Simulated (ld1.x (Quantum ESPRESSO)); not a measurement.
**Pseudopotential generation for Nd: PAW, PBE**

Do these settings give a usable potential? It is generated, then checked for transferability, scattering, ghosts and hardness.

Program: ld1.x (Quantum ESPRESSO) 7.5. Reference atom: PBE, scalar-relativistic, spherical and spin-unpolarised. All values are calculated.

## 1. The design

The settings as typed:

* element: neodymium (Nd, Z = 60)
* type: PAW
* frozen core: [Kr]
* valence charge: 24
* reference configuration: 4d10 4f4 5s2 5p6 5d0 6s2 6p0
* partial waves: 5s (bound): rcut 1.90, rcutus 2.00 bohr; 6s (bound): rcut 1.90, rcutus 2.00 bohr; 5p (bound): rcut 2.25, rcutus 2.50 bohr; 6p (bound, empty): rcut 2.25, rcutus 2.50 bohr; 4d (bound): rcut 1.15, rcutus 1.35 bohr; 5d (bound, empty): rcut 1.15, rcutus 1.35 bohr; 4f (bound): rcut 1.10, rcutus 1.45 bohr; 4f channel at 0.55 Ry: rcut 1.10, rcutus 1.45 bohr
* local potential: all-electron potential smoothed inside 1.90 bohr (lloc = -2)
* core correction: a·sin(br)/r model core, default radius (core density twice the valence density)
* augmentation charge: BESSEL, radius 1.10 bohr

The outer shells as boxes (Hund's rule for the drawing; the calculation is spin-unpolarised):

```
[Kr] core
4d [↑↓][↑↓][↑↓][↑↓][↑↓]
4f [↑ ][↑ ][↑ ][↑ ][  ][  ][  ]
5s [↑↓]
5p [↑↓][↑↓][↑↓]
5d [  ][  ][  ][  ][  ]
6s [↑↓]
6p [  ][  ][  ]
```

An earlier all-electron run gives the scale for the radii.

All-electron outer shells of the reference configuration (PBE, scalar-relativistic, ld1.x):

| shell | level (eV) | outermost node (bohr) | outermost maximum (bohr) |
| --- | --- | --- | --- |
| 4s | -302.88 | 0.31 | 0.57 |
| 4p | -225.97 | 0.32 | 0.59 |
| 4d | -116.67 | 0.29 | 0.62 |
| 5s | -40.46 | 0.72 | 1.32 |
| 5p | -22.09 | 0.77 | 1.50 |
| 6s | -3.50 | 1.77 | 3.78 |
| 5d | -1.92 | 0.88 | 2.24 |
| 4f | -1.75 | – | 0.67 |
| 6p | -1.23 | 2.14 | 5.04 |

## 2. Generating the potential

Contents of Nd.in:

```
 &input
   title='Nd', zed=60., rel=1, dft='PBE', iswitch=3,
   config='[Xe] 4f4 5d0 6s2 6p0',
   nld=4, rlderiv=2.70, eminld=-11.0, emaxld=5.0, deld=0.04
 /
 &inputp
   pseudotype=3, lpaw=.true., tm=.true., lloc=-2, rcloc=1.90,
   nlcc=.true.,
   which_augfun='BESSEL', rmatch_augfun=1.10,
   file_pseudopw='Nd.UPF', file_wfcaegen='ae.wfc', file_wfcncgen='nc.wfc', file_beta='beta', file_chi='chi', file_wfcusgen='us.wfc'
 /
8
5S  1  0   2.00   0.00  1.90  2.00  0.0
6S  2  0   2.00   0.00  1.90  2.00  0.0
5P  2  1   6.00   0.00  2.25  2.50  0.0
6P  3  1   0.00   0.00  2.25  2.50  0.0
4D  3  2  10.00   0.00  1.15  1.35  0.0
5D  4  2   0.00   0.00  1.15  1.35  0.0
4F  4  3   4.00   0.00  1.10  1.45  0.0
4F  4  3   0.00   0.55  1.10  1.45  0.0
 &test
   configts(1)='4d10 4f4 5s2 5p6 5d0 6s2 6p0'
 /
```

Command:

```bash
ld1.x < Nd.in > Nd.out
```

What the program wrote to Nd.out (without the banner and most projector matrices):

```text
     Program LD1 v.7.5
     --------------------------- All-electron run ----------------------------

     Nd
     scalar relativistic calculation

     atomic number is 60.00
     dft =PBE   lsd =0 sic =0 latt =0  beta=0.20 tr2=1.0E-14
     Exchange-correlation= PBE
                           (   1   4   3   4   0   0   0)
     mesh =1257 r(mesh) = 100.04854 a.u. xmin = -7.00 dx = 0.01250
     1 Ry =  13.60569312 eV, c = 137.03599908

     n l     nl                  e(Ry)          e(Ha)          e(eV)
     1 0     1S 1( 2.00)     -3190.1189     -1595.0594    -43403.7785
     2 0     2S 1( 2.00)      -515.9784      -257.9892     -7020.2431
     2 1     2P 1( 6.00)      -461.2298      -230.6149     -6275.3515
     3 0     3S 1( 2.00)      -111.9436       -55.9718     -1523.0700
     3 1     3P 1( 6.00)       -94.6801       -47.3401     -1288.1884
     4 0     4S 1( 2.00)       -22.2614       -11.1307      -302.8824
     4 1     4P 1( 6.00)       -16.6084        -8.3042      -225.9694
     3 2     3D 1(10.00)       -70.7413       -35.3706      -962.4844
     5 0     5S 1( 2.00)        -2.9740        -1.4870       -40.4628
     5 1     5P 1( 6.00)        -1.6235        -0.8117       -22.0885
     4 2     4D 1(10.00)        -8.5754        -4.2877      -116.6739
     4 3     4F 1( 4.00)        -0.1287        -0.0644        -1.7511
     5 2     5D 1( 0.00)        -0.1409        -0.0705        -1.9173
     6 0     6S 1( 2.00)        -0.2574        -0.1287        -3.5017
     6 1     6P 1( 0.00)        -0.0905        -0.0453        -1.2318

     final scf error:  2.0E-15 reached in  33 iterations

     Etot =  -19247.976099 Ry,   -9623.988049 Ha, -261882.056035 eV

     Ekin =   20487.125564 Ry,   10243.562782 Ha,  278741.543393 eV
     Encl =  -46749.361189 Ry,  -23374.680594 Ha, -636057.462031 eV
     Eh   =    7458.516287 Ry,    3729.258143 Ha,  101478.283748 eV
     Exc  =    -444.256760 Ry,    -222.128380 Ha,   -6044.421145 eV

     normalization and overlap integrals

     s(1S/1S) =  1.000000  <r> =   0.0236  <r2> =    0.0008  r(max) =   0.0151
     s(2S/2S) =  1.000000  <r> =   0.1010  <r2> =    0.0120  r(max) =   0.0857
     s(2P/2P) =  1.000000  <r> =   0.0888  <r2> =    0.0096  r(max) =   0.0693
     s(3S/3S) =  1.000000  <r> =   0.2663  <r2> =    0.0810  r(max) =   0.2449
     s(3P/3P) =  1.000000  <r> =   0.2645  <r2> =    0.0811  r(max) =   0.2389
     s(4S/4S) =  1.000000  <r> =   0.6073  <r2> =    0.4161  r(max) =   0.5659
     s(4P/4P) =  1.000000  <r> =   0.6431  <r2> =    0.4703  r(max) =   0.5875
     s(3D/3D) =  1.000000  <r> =   0.2417  <r2> =    0.0688  r(max) =   0.1956
     s(5S/5S) =  1.000000  <r> =   1.4729  <r2> =    2.4409  r(max) =   1.3240
     s(5P/5P) =  1.000000  <r> =   1.7289  <r2> =    3.3995  r(max) =   1.5003
     s(4D/4D) =  1.000000  <r> =   0.7070  <r2> =    0.5802  r(max) =   0.6176
     s(4F/4F) =  1.000001  <r> =   1.1296  <r2> =    1.8440  r(max) =   0.6657
     s(5D/5D) =  1.000000  <r> =   3.3226  <r2> =   13.7749  r(max) =   2.2382
     s(6S/6S) =  1.000000  <r> =   4.4360  <r2> =   22.3352  r(max) =   3.7835
     s(6P/6P) =  1.000000  <r> =   6.1391  <r2> =   43.2793  r(max) =   5.0438

     ------------------------ End of All-electron run ------------------------

     --------------------- Generating PAW atomic setup --------------------

      Generating local potential from pseudized AE potential:
      Matching radius rcloc =   1.9000
      Enforcing V''(0)=0 (lloc=-2)

      Local pseudo, rcloc= 1.879 Estimated cut-off energy=     8.93 Ry

      Computing core charge for nlcc:

       r > 0.42 : true rho core
       r < 0.42 : rho core = a sin(br)/r    a=  76.67  b=   5.58

      Integrated core pseudo-charge :  13.92
      Wfc-us  5S rcutus= 1.975  Estimated cut-off energy=    13.44 Ry
      Wfc-us  6S rcutus= 1.975  Estimated cut-off energy=    24.51 Ry
      Wfc-us  5P rcutus= 2.474  Estimated cut-off energy=    13.71 Ry
      Wfc-us  6P rcutus= 2.474  Estimated cut-off energy=    24.28 Ry
      Wfc-us  4D rcutus= 1.358  Estimated cut-off energy=    67.71 Ry
      Wfc-us  5D rcutus= 1.358  Estimated cut-off energy=    55.27 Ry
      Wfc-us  4F rcutus= 1.463  Estimated cut-off energy=    73.61 Ry
      Wfc-us  4F rcutus= 1.463  Estimated cut-off energy=    81.89 Ry

     Required augmentation: BESSEL   radius:    1.100000
     Suggested rho cutoff for augmentation: 125.15 Ry

     Estimated PAW energy = -908.118807 Ryd

     The PAW screened D coefficients
     4.72443     1.34824     0.00000     0.00000     0.00000     0.00000
     0.00000     0.00000
     1.34824     0.39275     0.00000     0.00000     0.00000     0.00000
     0.00000     0.00000
     0.00000     0.00000     0.54294     0.29176     0.00000     0.00000
     0.00000     0.00000
     0.00000     0.00000     0.29176     0.07604     0.00000     0.00000
     0.00000     0.00000
     0.00000     0.00000     0.00000     0.00000   -11.29846    -0.47516
     0.00000     0.00000
     0.00000     0.00000     0.00000     0.00000    -0.47516     0.01922
     0.00000     0.00000
     0.00000     0.00000     0.00000     0.00000     0.00000     0.00000
    -3.16202    -1.68944
     0.00000     0.00000     0.00000     0.00000     0.00000     0.00000
    -1.68944    -0.89573

     The PAW descreened D coefficients (US)
    -4.67709    -1.29228     0.00000     0.00000     0.00000     0.00000
     0.00000     0.00000
    -1.29228    -0.37575     0.00000     0.00000     0.00000     0.00000
     0.00000     0.00000
     0.00000     0.00000    -0.77104    -1.07231     0.00000     0.00000
     0.00000     0.00000
     0.00000     0.00000    -1.07231    -0.55576     0.00000     0.00000
     0.00000     0.00000
     0.00000     0.00000     0.00000     0.00000    -7.22998     0.38765
     0.00000     0.00000
     0.00000     0.00000     0.00000     0.00000     0.38765     0.08298
     0.00000     0.00000
     0.00000     0.00000     0.00000     0.00000     0.00000     0.00000
    -0.03365     0.22064
     0.00000     0.00000     0.00000     0.00000     0.00000     0.00000
     0.22064     0.26943

     ------------------- End of pseudopotential generation -------------------

     [... the all-electron block is printed once more ...]


     Computing logarithmic derivative in   2.71672
     Computing logarithmic derivative in   2.71672
     Computing the partial wave expansion
     R is outside the sphere for l=    0 j= 0.00
     R is outside the sphere for l=    0 j= 0.00
     R is outside the sphere for l=    1 j= 0.00
     R is outside the sphere for l=    1 j= 0.00
     R is outside the sphere for l=    2 j= 0.00
     R is outside the sphere for l=    2 j= 0.00
     R is outside the sphere for l=    3 j= 0.00
     R is outside the sphere for l=    3 j= 0.00

     ---------------------- Testing the pseudopotential ----------------------

     Nd
     scalar relativistic calculation

     atomic number is 60.00   valence charge is 24.00
     dft = SLA  PW   PBX  PBC   lsd =0 sic =0 latt =0  beta=0.20 tr2=1.0E-14
     mesh =1257 r(mesh) = 100.04854 xmin = -7.00 dx = 0.01250

     n l     nl             e AE (Ry)        e PS (Ry)    De AE-PS (Ry)
     3 2     4D   1(10.00)       -8.57537       -8.57541        0.00004
     4 3     4F   1( 4.00)       -0.12871       -0.12875        0.00005
     1 0     5S   1( 2.00)       -2.97396       -2.97406        0.00010
     2 1     5P   1( 6.00)       -1.62347       -1.62354        0.00007
     4 2     5D   1( 0.00)       -0.14092       -0.14096        0.00004
     2 0     6S   1( 2.00)       -0.25737       -0.25740        0.00003
     3 1     6P   1( 0.00)       -0.09054       -0.09057        0.00003

     eps = 1.5E-15  iter = 14

     Etot =  -19247.976099 Ry,   -9623.988049 Ha, -261882.056035 eV
     Etotps =  -908.118712 Ry,    -454.059356 Ha,  -12355.584513 eV

     Ekin =     784.673059 Ry,     392.336529 Ha,   10676.020838 eV
     Encl =   -1678.132612 Ry,    -839.066306 Ha,  -22832.157342 eV
     Ehrt =     429.597589 Ry,     214.798795 Ha,    5844.972965 eV
     Ecxc =    -444.256747 Ry,    -222.128374 Ha,   -6044.420973 eV
     (Ecc =     -44.133968 Ry,     -22.066984 Ha,    -600.473229 eV)

     ---------------------- End of pseudopotential test ----------------------
```

Run time: 2.6 s. Hardware: 1 thread of Neoverse-V1, shared host. This counts the later configuration tests of the new file too.

Partial waves on a coarse radial grid (AE all-electron, PS pseudo):

```tsv
r (bohr)	5d AE	5d PS
0.125	0.1425	-0.0003
0.250	0.0552	-0.0022
0.375	-0.1392	-0.0048
0.500	-0.2319	-0.0041
0.625	-0.2105	0.0065
0.750	-0.1213	0.0336
0.875	-0.0056	0.0814
1.000	0.1119	0.1487
1.125	0.2190	0.2289
1.250	0.3108	0.3117
1.375	0.3860	0.3860
1.500	0.4453	0.4453
1.625	0.4902	0.4902
1.750	0.5229	0.5229
1.875	0.5452	0.5452
2.000	0.5590	0.5590
2.125	0.5660	0.5660
2.250	0.5676	0.5676
2.375	0.5650	0.5650
2.500	0.5593	0.5593
2.625	0.5511	0.5511
2.750	0.5411	0.5411
2.875	0.5299	0.5299
3.000	0.5177	0.5177
3.125	0.5050	0.5050
3.250	0.4920	0.4920
```

## 3. Transferability test

Contents of Nd.test.in:

```
 &input
   title='Nd', zed=60., rel=1, dft='PBE', iswitch=2,
   config='[Xe] 4f4 5d0 6s2 6p0'
 /
 &test
   file_pseudo='Nd.UPF', nconf=8,
   configts(1)='4d10 4f4 5s2 5p6 5d0 6s2 6p0',
   configts(2)='4d10 4f4 5s2 5p6 5d0 6s1 6p0',
   configts(3)='4d10 4f4 5s2 5p6 5d0 6s0 6p0',
   configts(4)='4d10 4f3 5s2 5p6 5d0 6s0 6p0',
   configts(5)='4d10 4f4 5s2 5p5 5d0 6s2 6p0',
   configts(6)='4d10 4f4 5s2 5p6 5d0 6s0 6p2',
   configts(7)='4d10 4f4 5s2 5p6 5d0 6s1 6p1',
   configts(8)='4d10 4f4 5s2 5p6 5d1 6s1 6p0'
 /
```

Command:

```bash
ld1.x < Nd.test.in > Nd.test.out
```

Nd.test.out, the pseudopotential blocks, each with the warnings that came before it:

```text
     ---------------------- Testing the pseudopotential ----------------------

     Nd
     scalar relativistic calculation

     atomic number is 60.00   valence charge is 24.00
     dft =SLA  PW   PBX  PBC   lsd =0 sic =0 latt =0  beta=0.20 tr2=1.0E-14
     mesh =1257 r(mesh) = 100.04854 xmin = -7.00 dx = 0.01250

     n l     nl             e AE (Ry)        e PS (Ry)    De AE-PS (Ry)
     3 2     4D   1(10.00)       -8.57537       -8.57541        0.00004
     4 3     4F   1( 4.00)       -0.12871       -0.12875        0.00005
     1 0     5S   1( 2.00)       -2.97396       -2.97406        0.00010
     2 1     5P   1( 6.00)       -1.62347       -1.62354        0.00007
     4 2     5D   1( 0.00)       -0.14092       -0.14096        0.00004
     2 0     6S   1( 2.00)       -0.25737       -0.25740        0.00003
     3 1     6P   1( 0.00)       -0.09054       -0.09057        0.00003

     eps = 9.1E-16  iter = 14

     Etot =  -19247.976098 Ry,   -9623.988049 Ha, -261882.056035 eV
     Etotps =  -908.118712 Ry,    -454.059356 Ha,  -12355.584516 eV

     Ekin =     784.673058 Ry,     392.336529 Ha,   10676.020833 eV
     Encl =   -1678.132612 Ry,    -839.066306 Ha,  -22832.157341 eV
     Ehrt =     429.597589 Ry,     214.798795 Ha,    5844.972965 eV
     Ecxc =    -444.256747 Ry,    -222.128374 Ha,   -6044.420973 eV
     (Ecc =     -44.133968 Ry,     -22.066984 Ha,    -600.473229 eV)

     ---------------------- End of pseudopotential test ----------------------

     ---------------------- Testing the pseudopotential ----------------------

     Nd
     [...]
     n l     nl             e AE (Ry)        e PS (Ry)    De AE-PS (Ry)
     3 2     4D   1(10.00)       -9.00818       -9.01068        0.00250
     4 3     4F   1( 4.00)       -0.56207       -0.56388        0.00181
     1 0     5S   1( 2.00)       -3.41257       -3.41174       -0.00083
     2 1     5P   1( 6.00)       -2.06109       -2.06119        0.00010
     4 2     5D   1( 0.00)       -0.53759       -0.53769        0.00010
     2 0     6S   1( 1.00)       -0.60255       -0.60245       -0.00011
     3 1     6P   1( 0.00)       -0.38499       -0.38479       -0.00020

     eps = 8.3E-15  iter = 14

     Etot =  -19247.549946 Ry,   -9623.774973 Ha, -261876.257938 eV
     Etotps =  -907.692430 Ry,    -453.846215 Ha,  -12349.784651 eV
     dEtot_ae =       0.426152 Ry
     dEtot_ps =       0.426282 Ry,   Delta E=      -0.000130 Ry

     [...]
     ---------------------- End of pseudopotential test ----------------------

     Warning: n=3, l=2 expected 0 nodes, found 1
     ---------------------- Testing the pseudopotential ----------------------

     Nd
     [...]
     n l     nl             e AE (Ry)        e PS (Ry)    De AE-PS (Ry)
     3 2     4D   1(10.00)       -9.51845       -9.52392        0.00547  !
     4 3     4F   1( 4.00)       -1.07123       -1.07525        0.00402
     1 0     5S   1( 2.00)       -3.92700       -3.92547       -0.00153
     2 1     5P   1( 6.00)       -2.57111       -2.57144        0.00033
     4 2     5D   1( 0.00)       -0.99726       -0.99756        0.00030
     2 0     6S   1( 0.00)       -0.98448       -0.98417       -0.00031
     3 1     6P   1( 0.00)       -0.70745       -0.70660       -0.00084

     eps = 5.6E-15  iter = 18

     Etot =  -19246.757139 Ry,   -9623.378569 Ha, -261865.471244 eV
     Etotps =  -906.899540 Ry,    -453.449770 Ha,  -12338.996837 eV
     dEtot_ae =       1.218960 Ry
     dEtot_ps =       1.219172 Ry,   Delta E=      -0.000212 Ry

     [...]
     ---------------------- End of pseudopotential test ----------------------
```

5 tests gave no usable energy difference (4d10 4f3 5s2 5p6 5d0 6s0 6p0; 4d10 4f4 5s2 5p5 5d0 6s2 6p0; 4d10 4f4 5s2 5p6 5d0 6s0 6p2; 4d10 4f4 5s2 5p6 5d0 6s1 6p1; others); the test run stopped with "negative rho".

The tests as a table, with energies relative to 4d10 4f4 5s2 5p6 5d0 6s2 6p0. A star marks tests that logged a warning.

```csv
valence configuration,charge,ΔE all-electron (eV),error AE − PS (meV)
4d10 4f4 5s2 5p6 5d0 6s1 6p0,+1,5.798,-1.8
4d10 4f4 5s2 5p6 5d0 6s0 6p0 *,+2,16.585,-2.9
```

## 4. Does it scatter like the atom?

Taken from the files of the generation run. The phase is arctan(r·u′/u) with u = r·R, unwrapped, with energies in Ry. A pole is an energy at which the radial function vanishes at the test radius. The pseudo phase is shifted by a multiple of π to meet the all-electron one at the reference energy. Levels narrower than the energy grid can be missing from the poles. The last column is the largest difference on the grid between −1 and +1 Ry.

| channel | radius (bohr) | reference (Ry) | poles AE | poles PS | window around the reference with phases within 0.05 rad (Ry) | largest difference near zero (rad) |
| --- | --- | --- | --- | --- | --- | --- |
| s | 2.72 | -0.26 | -2.80, 4.17 | -2.80, 3.88 | below 4.9 | 0.008 |
| p | 2.72 | -0.09 | -1.22 | -1.22 | the whole range | 0.001 |
| d | 2.72 | -0.14 | -8.58, 1.15 | -8.58, 1.17 | below 3.1 | 0.003 |
| f | 2.72 | -0.13 | -0.04, 4.21 | -0.04, 4.24 | the whole range | 0.001 |

Phases (rad) along the scan:

```tsv
E (Ry)	s AE	s PS	f AE	f PS
-11.00	1.453	1.453	1.463	1.463
-10.52	1.450	1.450	1.460	1.460
-10.04	1.446	1.446	1.458	1.458
-9.56	1.443	1.443	1.456	1.456
-9.08	1.439	1.439	1.453	1.453
-8.60	1.434	1.434	1.450	1.450
-8.12	1.429	1.429	1.446	1.446
-7.64	1.424	1.424	1.443	1.443
-7.16	1.417	1.417	1.439	1.439
-6.68	1.410	1.410	1.435	1.435
-6.20	1.402	1.401	1.430	1.430
-5.72	1.391	1.391	1.425	1.425
-5.24	1.378	1.378	1.419	1.419
-4.76	1.360	1.360	1.412	1.412
-4.28	1.333	1.333	1.405	1.405
-3.80	1.279	1.279	1.396	1.396
-3.32	1.035	1.034	1.385	1.385
-2.84	-1.538	-1.538	1.373	1.373
-2.36	-1.717	-1.718	1.357	1.357
-1.88	-1.782	-1.782	1.337	1.337
-1.40	-1.838	-1.838	1.308	1.308
-0.92	-1.907	-1.907	1.261	1.261
-0.44	-2.014	-2.014	1.121	1.121
0.04	-2.220	-2.221	-1.690	-1.689
0.52	-2.731	-2.733	-1.910	-1.910
1.00	-3.680	-3.688	-2.083	-2.083
1.48	-4.222	-4.230	-2.461	-2.461
1.96	-4.439	-4.446	-3.457	-3.456
2.44	-4.547	-4.556	-4.216	-4.214
2.92	-4.613	-4.623	-4.479	-4.477
3.40	-4.659	-4.672	-4.600	-4.598
3.88	-4.694	-4.713	-4.674	-4.671
4.36	-4.724	-4.751	-4.728	-4.725
4.84	-4.751	-4.796	-4.776	-4.771
```

## 5. Plane-wave convergence, by spherical Bessel functions

A separate test, outside the generator: the pseudo-atom's Hamiltonian at the reference potential is diagonalised in spherical Bessel functions j_l(qr) that vanish at 20 bohr, with q² up to the cutoff.

All-electron valence levels (Ry): 5s -2.9740, 6s -0.2574, 5p -1.6235, 6p -0.0905, 4d -8.5754, 5d -0.1409, 4f -0.1287. The lowest levels of each channel (Ry) by cutoff; the last column sums, over occupied levels, occupation times the distance from the level at 400 Ry. A positive value at high cutoff is not a bound level.

```tsv
cutoff (Ry)	s #1	s #2	p #1	p #2	d #1	d #2	f #1	Σ f·Δε (mRy)
8	-2.9528	-0.2557	-1.6019	-0.0828	-0.1788	0.0401	0.0888	85010.9
15	-2.9737	-0.2573	-1.6232	-0.0895	-1.2371	-0.0022	0.0888	74256.0
25	-2.9739	-0.2574	-1.6235	-0.0905	-6.8587	-0.1194	0.0887	18036.7
40	-2.9740	-0.2574	-1.6235	-0.0905	-8.4460	-0.1402	0.0353	1949.4
60	-2.9740	-0.2574	-1.6235	-0.0905	-8.5730	-0.1408	-0.1256	36.1
90	-2.9740	-0.2574	-1.6235	-0.0905	-8.5748	-0.1409	-0.1282	7.6
120	-2.9740	-0.2574	-1.6235	-0.0905	-8.5752	-0.1410	-0.1286	2.3
140	-2.9740	-0.2574	-1.6235	-0.0905	-8.5753	-0.1410	-0.1287	1.0
180	-2.9740	-0.2574	-1.6235	-0.0905	-8.5753	-0.1410	-0.1287	0.4
400	-2.9740	-0.2574	-1.6235	-0.0905	-8.5754	-0.1410	-0.1288	0.0
```

The sum stays within 10 mRy from 90 Ry and within 1 mRy from 140 Ry. The sum leaves out empty levels, which can need more. Ghost test: no level below the all-electron spectrum of its channel (s, p, d, f tested).

## 6. Summary of results

| quantity | value |
| --- | --- |
| cutoffs for 10 and 1 mRy, occupied levels | 90 Ry and 140 Ry |
| bound ghosts | none found |
| largest test error (AE − PS) | -2.9 meV, for 4d10 4f4 5s2 5p6 5d0 6s0 6p0 (this test logged a warning) (5 tests unsolved) |
| largest phase difference near zero energy, channels read | 0.008 rad |
| lowest eigenvalue of the overlap (Bessel basis) | 0.090 (p) |

What this shows: The worst unpolarised test, 4d10 4f4 5s2 5p6 5d0 6s0 6p0, is off by 2.9 meV on 16.6 eV; by total energies transferability rates as very good where solved. The test run broke off, so later configurations gave nothing; the verdict rests on few tests. It counts as hard, with 90 Ry needed at the looser tolerance. The Bessel-basis test finds no level below the valence levels. Near zero energy the phases of the channels with partial waves agree within 0.008 rad. These are tests on the free atom; a crystal test is still owed.
